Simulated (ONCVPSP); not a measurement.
# Iron: generating and testing an ONCV potential

Do these settings give a usable potential? It is generated, then checked for transferability, scattering, ghosts and hardness.

Method: ONCVPSP 4.0.1, PBEsol, scalar-relativistic.

### 1 Settings

Typed settings, in words:

```
element                 : iron (Fe, Z = 26)
type                    : optimised norm-conserving Vanderbilt (ONCV)
frozen core             : [Ar]
valence charge          : 8
reference configuration : 3d6 4s2
partial waves           : 4s: rc 2.35 bohr, ncon 4, nbas 8, qcut 2.5 1/bohr, 2 projectors, debl 2.4 Ha; p scattering state at 0.33 Ha: rc 1.80 bohr, ncon 3, nbas 8, qcut 4 1/bohr, 2 projectors, debl 0.4 Ha; 3d: rc 1.25 bohr, ncon 5, nbas 10, qcut 10.5 1/bohr, 2 projectors, debl 3.6 Ha
local potential         : polynomial inside 1.10 bohr (lpopt 5, dvloc0 0 Ha)
core correction         : Teter function, fcfact 4.75, rcfact 1.45
```

The outer shells as boxes (Hund's rule for the drawing; the calculation is spin-unpolarised):

```
[Ar] core
3d [↑↓][↑ ][↑ ][↑ ][↑ ]
4s [↑↓]
```

An earlier all-electron run gives the scale for the radii.

All-electron outer shells of the reference configuration (PBEsol, scalar-relativistic, ld1.x):

```tsv
shell	level (eV)	outermost node (bohr)	outermost maximum (bohr)
3p	-59.92	0.30	0.72
3d	-7.53	–	0.71
4s	-5.31	1.00	2.41
4p	-1.30	1.10	3.29
```

### 2 Generation

Input file Fe.dat:

```
# ATOM AND REFERENCE CONFIGURATION
# atsym  z   nc   nv     iexc    psfile
  Fe 26.00    5    2  -116133      upf
#
#   n    l    f
    1    0    2.00
    2    0    2.00
    2    1    6.00
    3    0    2.00
    3    1    6.00
    3    2    6.00
    4    0    2.00
#
# PSEUDOPOTENTIAL AND OPTIMIZATION
# lmax
    2
#
#   l,   rc,      ep,       ncon, nbas, qcut
    0    2.35    0.00    4    8    2.50
    1    1.80    0.33    3    8    4.00
    2    1.25    0.00    5   10   10.50
#
# LOCAL POTENTIAL
# lloc, lpopt,  rc(5),   dvloc0
    4    5    1.10    0.00
#
# VANDERBILT-KLEINMAN-BYLANDER PROJECTORs
# l, nproj, debl
    0    2    2.40
    1    2    0.40
    2    2    3.60
#
# MODEL CORE CHARGE
# icmod, fcfact, rcfact
    3    4.75    1.45
#
# LOG DERIVATIVE ANALYSIS
# epsh1, epsh2, depsh
   -2.00    5.00    0.02
#
# OUTPUT GRID
# rlmax, drl
    6.00    0.01
#
# TEST CONFIGURATIONS
# ncnf
    4
# nvcnf
#   n    l    f
    2
    3    2    6.00
    4    0    1.00
#
    2
    3    2    6.00
    4    0    0.00
#
    2
    3    2    5.00
    4    0    0.00
#
    3
    3    2    6.00
    4    0    0.00
    4    1    2.00
#
```

Launch:

```
$ oncvpsp.x < Fe.dat > Fe.out
```

Output in Fe.out (without the consistency checks and plot data):

```text
ONCVPSP  (Optimized Norm-Conservinng Vanderbilt PSeudopotential)
scalar-relativistic version 4.0.1

#   n    l    f        energy (Ha)
    1    0    2.00    -2.5693999E+02
    2    0    2.00    -3.0091854E+01
    2    1    6.00    -2.5650822E+01
    3    0    2.00    -3.4458496E+00
    3    1    6.00    -2.2021766E+00
    3    2    6.00    -2.7670153E-01
    4    0    2.00    -1.9517115E-01

Reference configufation results
  iterations    30
  all-electron total energy (Ha)   -1.27126255D+03

Begin loop to  construct optimized pseudo wave functions
and semi-local pseudopoentials for all angular momenta

   Wellstate for l =  0  n =  6
     eigenvalue =   2.2048
     asymptotic potential =   2.7048
     half-point radius =  4.0894

Calculating optimized projector #   1

 for l=   0

    Fraction of norm inside rc  0.332179
    Optimizing pswf for qcut=   2.50 a_B^-1,  ecut=   3.12 Ha
    Residual kinetic energy error=  2.80D-03 Ha

    Energy error per electron        Cutoff
         Ha          eV             Ha
         0.01000     0.27211        2.13
         0.00100     0.02721        6.53
         0.00010     0.00272       26.99
         0.00001     0.00027       32.62

Calculating optimized projector #   2

 for l=   0

    Fraction of norm inside rc  0.154592
    Optimizing pswf for qcut=   2.50 a_B^-1,  ecut=   3.12 Ha
    Residual kinetic energy error=  1.94D-01 Ha

    Energy error per electron        Cutoff
         Ha          eV             Ha
         0.01000     0.27211        9.09
         0.00100     0.02721       32.93
         0.00010     0.00272       40.74
         0.00001     0.00027       45.17

   Wellstate for l =  1  n =  5
     eigenvalue =   0.3300
     asymptotic potential =   0.8300
     half-point radius =  7.9818

   Wellstate for l =  1  n =  5
     eigenvalue =   0.7300
     asymptotic potential =   1.2300
     half-point radius =  5.0384

Calculating optimized projector #   1

 for l=   1

    Fraction of norm inside rc  0.056061
    Optimizing pswf for qcut=   3.99 a_B^-1,  ecut=   7.96 Ha
    Residual kinetic energy error=  3.94D-04 Ha

    Energy error per electron        Cutoff
         Ha          eV             Ha
         0.01000     0.27211        1.11
         0.00100     0.02721        3.78
         0.00010     0.00272       60.15
         0.00001     0.00027      108.37

Calculating optimized projector #   2

 for l=   1

    Fraction of norm inside rc  0.108704
    Optimizing pswf for qcut=   3.99 a_B^-1,  ecut=   7.96 Ha
    Residual kinetic energy error=  2.48D-03 Ha

    Energy error per electron        Cutoff
         Ha          eV             Ha
         0.01000     0.27211        4.17
         0.00100     0.02721       14.25
         0.00010     0.00272       91.13

   Wellstate for l =  2  n =  5
     eigenvalue =   3.3233
     asymptotic potential =   3.8233
     half-point radius =  2.7064

Calculating optimized projector #   1

 for l=   2

    Fraction of norm inside rc  0.669594
    Optimizing pswf for qcut=  10.49 a_B^-1,  ecut=  55.07 Ha
    Residual kinetic energy error=  8.02D-04 Ha

    Energy error per electron        Cutoff
         Ha          eV             Ha
         0.01000     0.27211       45.31
         0.00100     0.02721       54.16
         0.00010     0.00272      205.62
         0.00001     0.00027      246.40

Calculating optimized projector #   2

 for l=   2

    Fraction of norm inside rc  0.091644
    Optimizing pswf for qcut=  10.49 a_B^-1,  ecut=  55.07 Ha
    Residual kinetic energy error=  2.10D-03 Ha

    Energy error per electron        Cutoff
         Ha          eV             Ha
         0.01000     0.27211       47.74
         0.00100     0.02721       60.09
         0.00010     0.00272      228.79
         0.00001     0.00027      292.65

Construct Vanderbilt / Kleinmman-Bylander projectors

B matrix Hermiticity error, ll=   0
   1   2   -9.4142E-05

  Orthonormal projector coefficients  8.5169E+00  1.2342E+00

B matrix Hermiticity error, ll=   1
   1   2   -8.9201E-06

  Orthonormal projector coefficients -1.3138E+01  2.5643E+00

B matrix Hermiticity error, ll=   2
   1   2   -3.3832E-04

  Orthonormal projector coefficients -1.0793E+01 -3.6611E+00

Model core correction analysis
  based on d2Exc/dn_idn_j

d2excae - all-electron derivatives

   -2.561222D-02   -7.408759D-03
   -7.406860D-03   -3.176022D-02

d2excps - pseudofunction derivatives with no core correction

   -4.980387D-02   -8.558164D-03
   -8.556305D-03   -3.194937D-02

rms 2nd derivative error    1.212347E-02

rmatch, rhocmatch    1.2684    2.0130

Teter function model core charge with specified parameters

d2excps - pseudofunction derivatives with core correction

   -3.619024D-02   -7.165932D-03
   -7.164191D-03   -3.135139D-02

rms 2nd derivative error    5.295743E-03

Pseudoatom total energy  -21.088641

Diagnostic tests using Vanderbilt-Kleinman-Bylander pseudopotentials
  1 or more projectors used as specified by nproj input data

   l    rcore       rmatch      e in        delta e   norm test  slope test

   0   2.3628758   2.4346178  -0.1951712   0.0000001   1.0002020   1.0004206
   0   2.3628758   2.4346178   2.2048288   0.0000193   1.0001273   1.0001273

   1   1.8052267   1.8600373   0.3300000  -0.0007241   1.0005830   1.0005830
   1   1.8052267   1.8600373   0.7300000  -0.0009983   1.0003793   1.0003793

   2   1.2532997   1.2913526  -0.2767015  -0.0000024   1.0000901   1.0000980
   2   1.2532997   1.2913526   3.3232985   0.0000940   1.0002367   1.0002367

 Testing for bound ghosts
   n   l    E NL Schr. Eq   E Basis Diag.   E Cutoff

       0                       -0.247990     46.66  WARNING - GHOST(-)
   1   0       -0.195171       -0.191063     46.66

       1                       -1.641436     91.86  WARNING - GHOST(-)
   2   1       -0.047745        0.034011     91.86

   3   2       -0.276704       -0.267941    352.74

 Testing for highly-localized positive-energy ghosts
       l    <radius>/rc     E Basis Diag.   E Cutoff

Test configuration 0

   n   l     f        eae           eps        diff
   1   0  2.0000 -256.93999139
   2   0  2.0000  -30.09185367
   2   1  6.0000  -25.65082166
   3   0  2.0000   -3.44584960
   3   1  6.0000   -2.20217663
   3   2  6.0000   -0.27670153   -0.27670395   -2.42D-06
   4   0  2.0000   -0.19517115   -0.19517102    1.39D-07

    Total energies and differences
      AE_ref= -1.27126255D+03  AE_tst= -1.27126255D+03  dif=  0.00D+00
      PS_ref= -2.10886407D+01  PS_tst= -2.10886407D+01  dif=  2.49D-14
      PSP excitation error= -2.49D-14

Test configuration 1

   n   l     f        eae           eps        diff
   1   0  2.0000 -257.25570167
   2   0  2.0000  -30.40051449
   2   1  6.0000  -25.96007877
   3   0  2.0000   -3.75938055
   3   1  6.0000   -2.51620227
   3   2  6.0000   -0.58740719   -0.58626390    1.14D-03
   4   0  1.0000   -0.45300999   -0.45426117   -1.25D-03

    Total energies and differences
      AE_ref= -1.27126255D+03  AE_tst= -1.27094116D+03  dif=  3.21D-01
      PS_ref= -2.10886407D+01  PS_tst= -2.07666054D+01  dif=  3.22D-01
      PSP excitation error= -6.45D-04

Test configuration 2

   n   l     f        eae           eps        diff
   1   0  2.0000 -257.62357978
   2   0  2.0000  -30.75760549
   2   1  6.0000  -26.31807394
   3   0  2.0000   -4.12224129
   3   1  6.0000   -2.87930493
   3   2  6.0000   -0.94389686   -0.94455650   -6.60D-04

    Total energies and differences
      AE_ref= -1.27126255D+03  AE_tst= -1.27034890D+03  dif=  9.14D-01
      PS_ref= -2.10886407D+01  PS_tst= -2.01713766D+01  dif=  9.17D-01
      PSP excitation error= -3.61D-03

Test configuration 3

   n   l     f        eae           eps        diff
   1   0  2.0000 -258.33564413
   2   0  2.0000  -31.49281204
   2   1  6.0000  -27.05119419
   3   0  2.0000   -4.80932649
   3   1  6.0000   -3.55721742
   3   2  5.0000   -1.58674070   -1.60777716   -2.10D-02

    Total energies and differences
      AE_ref= -1.27126255D+03  AE_tst= -1.26909254D+03  dif=  2.17D+00
      PS_ref= -2.10886407D+01  PS_tst= -1.89054217D+01  dif=  2.18D+00
      PSP excitation error= -1.32D-02

Test configuration 4

   n   l     f        eae           eps        diff
   1   0  2.0000 -257.05973201
   2   0  2.0000  -30.20470472
   2   1  6.0000  -25.76403880
   3   0  2.0000   -3.56544813
   3   1  6.0000   -2.32201356
   3   2  6.0000   -0.39160268   -0.39215792   -5.55D-04
   4   1  2.0000   -0.10164269   -0.10172381   -8.11D-05

    Total energies and differences
      AE_ref= -1.27126255D+03  AE_tst= -1.27095055D+03  dif=  3.12D-01
      PS_ref= -2.10886407D+01  PS_tst= -2.07758786D+01  dif=  3.13D-01
      PSP excitation error= -7.63D-04
```

Run time: 4.5 s. Hardware: 1 thread, shared host.

Partial waves on a coarse radial grid (AE all-electron, PS pseudo):

```csv
r (bohr),4s AE,4s PS,3d AE,3d PS
0.118,0.1053,0.0160,0.1005,0.0224
0.235,0.1295,0.0325,0.3661,0.1515
0.353,-0.0576,0.0508,0.6257,0.4081
0.470,-0.2135,0.0720,0.8018,0.7090
0.588,-0.2727,0.0982,0.8945,0.9354
0.705,-0.2468,0.1296,0.9211,1.0222
0.822,-0.1678,0.1658,0.9053,0.9878
0.940,-0.0619,0.2055,0.8645,0.8953
1.058,0.0515,0.2466,0.8109,0.8143
1.175,0.1602,0.2880,0.7525,0.7524
1.292,0.2592,0.3303,0.6933,0.6932
1.410,0.3463,0.3751,0.6354,0.6353
1.528,0.4200,0.4224,0.5807,0.5806
1.645,0.4800,0.4706,0.5302,0.5301
1.763,0.5285,0.5174,0.4832,0.4832
1.880,0.5656,0.5579,0.4407,0.4407
1.998,0.5933,0.5898,0.4016,0.4015
2.115,0.6124,0.6113,0.3663,0.3662
2.232,0.6241,0.6239,0.3341,0.3341
2.350,0.6296,0.6295,0.3047,0.3046
2.468,0.6296,0.6295,0.2779,0.2779
2.585,0.6251,0.6250,0.2537,0.2537
2.702,0.6168,0.6167,0.2316,0.2316
2.820,0.6052,0.6051,0.2114,0.2114
2.938,0.5910,0.5909,0.1929,0.1929
3.055,0.5749,0.5748,0.1762,0.1762
```

Densities times 4π (e/bohr³); a dash where the program caps the true core:

```csv
r (bohr),pseudo valence,true core,model core
0.118,0.2539,–,9.438
0.353,8.06,–,8.507
0.588,15.24,30.87,6.899
0.822,8.75,15.32,5.02
1.058,3.663,5.531,3.237
1.292,1.859,1.793,1.842
1.528,1.019,0.5547,0.9008
1.763,0.623,0.1712,0.3705
1.998,0.4166,0.05321,0.1218
2.232,0.2907,0.01682,0.02919
2.468,0.2062,0.005327,0.003834
2.702,0.1483,0.001724,5.488e-05
2.938,0.1068,0.000558,0.0001534
```

### 3 Transferability, from the output's test configurations

Excitation and ionisation energies from 3d6 4s2, with the error of the potential.

```tsv
valence configuration	charge	ΔE all-electron (eV)	error AE − PS (meV)
3d6 4s1	+1	8.745	-18
3d6 4s0	+2	24.862	-98
3d5 4s0	+3	59.049	-359
3d6 4s0 4p2	0	8.490	-21
```

### 4 Does it scatter like the atom?

Taken from the files of the generation run. The phase is arctan(r·R′/R) of the radial function R, unwrapped, with energies in Ha. A pole is an energy at which the radial function vanishes at the test radius. The pseudo phase is shifted by a multiple of π to meet the all-electron one at the reference energy. Levels narrower than the energy grid can be missing from the poles. Where the grid stepped over a known ghost or core level, its pole and its step of π were put in at the level's energy. The last column is the largest difference on the grid between −0.5 and +0.5 Ha.

| channel | radius (bohr) | reference (Ha) | poles AE | poles PS | window around the reference with phases within 0.05 rad (Ha) | largest difference near zero (rad) |
| --- | --- | --- | --- | --- | --- | --- |
| s | 2.39 | -0.20 | 1.09 | -0.25, 1.09 | above -0.2 | 3.135 |
| p | 1.83 | 0.33 | 4.00 | -1.60, 4.11 | above -1.3 | 0.002 |
| d | 1.27 | -0.28 | 0.95 | 0.95 | the whole range | 0.000 |

Phases (rad) along the scan:

```csv
E (Ha),s AE,s PS,d AE,d PS
-1.98,1.255,4.393,0.757,0.757
-1.62,1.192,4.329,0.531,0.531
-1.26,1.084,4.220,0.154,0.154
-0.90,0.854,3.988,-0.374,-0.374
-0.54,0.218,3.349,-0.850,-0.850
-0.18,-0.805,-0.804,-1.155,-1.155
0.18,-1.250,-1.248,-1.343,-1.343
0.54,-1.429,-1.428,-1.468,-1.468
0.90,-1.530,-1.529,-1.560,-1.560
1.26,-1.603,-1.603,-1.636,-1.636
1.62,-1.671,-1.671,-1.703,-1.703
1.98,-1.751,-1.751,-1.768,-1.768
2.34,-1.877,-1.877,-1.837,-1.837
2.70,-2.163,-2.165,-1.916,-1.916
3.06,-3.136,-3.153,-2.013,-2.013
3.42,-4.114,-4.132,-2.142,-2.142
3.78,-4.398,-4.413,-2.323,-2.323
4.14,-4.515,-4.530,-2.590,-2.590
4.50,-4.580,-4.597,-2.964,-2.962
4.86,-4.622,-4.644,-3.387,-3.383
```

### 5 Plane-wave cutoff and ghosts

From the same output: the cutoffs (Ha) at which the residual kinetic energy of the hardest occupied pseudo-wave falls to 1 and 0.1 mHa per electron are 54 Ha and 206 Ha.

The program's own ghost test: GHOST(-) flagged for s at -6.7 eV, p at -44.7 eV; no localised positive-energy state flagged.

Cutoff (Ha) at which the first wave of each channel reaches a given error (Ha per electron):

```csv
error,s,p,d
1.0e-02,2.1,1.1,45.3
3.2e-03,3.0,1.9,49.6
1.0e-03,6.5,3.8,54.2
3.2e-04,16.5,11.3,98.2
1.0e-04,27.0,60.1,205.6
3.2e-05,30.0,73.0,232.1
1.0e-05,32.6,108.4,246.4
```

### 6 Summary of results

```
                                                quantity                          value
  cutoffs for 1 and 0.1 mHa per electron, occupied waves               54 Ha and 206 Ha
                                            bound ghosts  s at -6.75 eV, p at -44.67 eV
                                          GHOST(+) flags             none at low energy
                            largest test error (AE − PS)          -359 meV, for 3d5 4s0
largest phase difference near zero energy, channels read                      3.135 rad
 rms error of d²Exc/dn², without and with the model core             12.12 and 5.30 mHa
```

**Reading.** A bound ghost (s, p) makes it unfit for use: electrons can fall into a state that the atom doesn't have. By total energies transferability is poor: the largest error is 359 meV on 59.0 eV, for 3d5 4s0. That test lies far up in energy; among those under 40 eV, nearer to bonding, the largest error is 98 meV. The potential is hard: the looser tolerance needs 54 Ha. The tighter tolerance needs 206 Ha, and converged work needs a cutoff nearer that. At the looser tolerance the 3d wave is the slowest; 4s needs 7 Ha. Of the channels read, s scatters worst near zero energy, by up to 3.14 rad. A step near π is an extra or missing state, not a misfit of shape. The pseudo curves have poles with no partner nearby in the atom's: s at -0.25 Ha, p at -1.60 Ha.
